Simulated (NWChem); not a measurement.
```tsv
	SMILES	formula	geometry optimised at
A	[CH3][Ti]([F])([F])[F]	CH3F3Ti	B3LYP/6-31G* (spherical d)
B	[CH3][TiH3]	CH6Ti	B3LYP/6-31G* (spherical d)
C	C[Si](C)(C)C	C4H12Si	PBE-D3(BJ)/def2-SVP
D	O=S1(=O)CCCC1	C4H8O2S	B3LYP/6-31G* (spherical d)
```

Question: Rank by dipole moment, lowest first, as NWChem gives it at PBE/6-31G*. Flexible species stand in one conformer each, which need not be the lowest.

Answer: C (0.00 D), A (0.97 D), B (1.61 D), D (4.97 D)
